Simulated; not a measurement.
This session for an atomisation energy of GaH₅S, SMILES [SH2+][GaH3-] with the program's Python interface holds a mistake.

Notebook, run cell by cell (the value of a cell's last expression is shown):

**Cell 1**
```python
from collections import Counter

import dft as az
```

**Cell 2**
```python
BASIS = "cc-pVDZ"
LEVEL = "CCSD(T)"
```

**Cell 3**
```python
def energy(molecule, charge=0, unpaired=0):
    calc = molecule.calculation().basis(gaussian=BASIS).correlation(LEVEL)
    if charge:
        calc = calc.charge(charge)
    if unpaired:
        calc = calc.spin("collinear", total=unpaired)
    report = calc.run(threads=1).report
    if report["published_state_doubts"]:
        print("  doubts:", report["published_state_doubts"])
    return report["free_energy_ev"]
```

**Cell 4**
```python
molecule = (
    az.Crystal.molecule()
    .atom("S", (-0.5725, -1.29, 0.1047))
    .atom("Ga", (0.0861, 0.8564, -0.0905))
    .atom("H", (-0.2492, -1.7568, 1.2834))
    .atom("H", (-0.0154, -1.9831, -0.928))
    .atom("H", (-0.382, 1.4571, -1.5225))
    .atom("H", (-0.5302, 1.756, 1.1063))
    .atom("H", (4.37974, 2.28838, 0.0124))
)
```

**Cell 5**
```python
# unpaired electrons of the ground-state atoms
unpaired = {"S": 2, "Ga": 1, "H": 1}
counts = Counter(site.symbol for site in molecule.cartesian_sites)
atom_energy = {s: energy(az.Crystal.molecule().atom(s, (0, 0, 0)), 0, unpaired[s]) for s in counts}
whole = energy(molecule, 0, 0)
for s, e in atom_energy.items():
    print(f"{s:2s} x{counts[s]}  {e:14.5f} eV")
print(f"GaH5S: {whole:.5f} eV")
split = sum(counts[s] * e for s, e in atom_energy.items()) - whole
print(f"atomisation energy (no zero-point term): {split:.3f} eV, {split / sum(counts.values()):.3f} eV an atom")
```
Output:
```text
RunWarning: these amplitudes may be one of several solutions (largest doubles amplitude 0.91, level shift 3.71 eV)
  doubts: ['other_roots']
S  x1    -10819.26220 eV
Ga x1    -52334.39902 eV
H  x5       -13.58606 eV
GaH5S: -63233.45175 eV
atomisation energy (no zero-point term): 11.860 eV, 1.694 eV an atom
```

No error stopped it. What is wrong with the input all the same?

The fault: one atom is pulled far from the rest. The change:

```diff
--- before
+++ after
@@
     .atom("H", (-0.5302, 1.756, 1.1063))
-    .atom("H", (4.37974, 2.28838, 0.0124))
+    .atom("H", (1.7244, 0.8923, 0.0009))
 )
```

Run as a notebook:

(earlier cells as before)

In [4]:
```python
molecule = (
    az.Crystal.molecule()
    .atom("S", (-0.5725, -1.29, 0.1047))
    .atom("Ga", (0.0861, 0.8564, -0.0905))
    .atom("H", (-0.2492, -1.7568, 1.2834))
    .atom("H", (-0.0154, -1.9831, -0.928))
    .atom("H", (-0.382, 1.4571, -1.5225))
    .atom("H", (-0.5302, 1.756, 1.1063))
    .atom("H", (1.7244, 0.8923, 0.0009))
)
```

In [5]:
```python
# unpaired electrons of the ground-state atoms
unpaired = {"S": 2, "Ga": 1, "H": 1}
counts = Counter(site.symbol for site in molecule.cartesian_sites)
atom_energy = {s: energy(az.Crystal.molecule().atom(s, (0, 0, 0)), 0, unpaired[s]) for s in counts}
whole = energy(molecule, 0, 0)
for s, e in atom_energy.items():
    print(f"{s:2s} x{counts[s]}  {e:14.5f} eV")
print(f"GaH5S: {whole:.5f} eV")
split = sum(counts[s] * e for s, e in atom_energy.items()) - whole
print(f"atomisation energy (no zero-point term): {split:.3f} eV, {split / sum(counts.values()):.3f} eV an atom")
```
```text
S  x1    -10819.26220 eV
Ga x1    -52334.39902 eV
H  x5       -13.58606 eV
GaH5S: -63236.41799 eV
atomisation energy (no zero-point term): 14.826 eV, 2.118 eV an atom
```

Notes:
- Total energies depend on the basis set; only differences at equal settings carry meaning.
- The geometry is a force-field or estimated start, not a minimum of this method, and the basis set is short of its limit. All parts are taken at fixed geometry, without zero-point energy.
- In double-zeta sets correlated atomisation energies come out some 10 to 15 % low.
- For Al to Cl the sets with a tight d function, cc-pV(X+d)Z, are usual.
- Timing: 6.3 s on 1 thread of Arm Neoverse N1 (shared host), peak memory 0.23 GiB.

(Lines on the test bed's own set-up are left out of the output.)
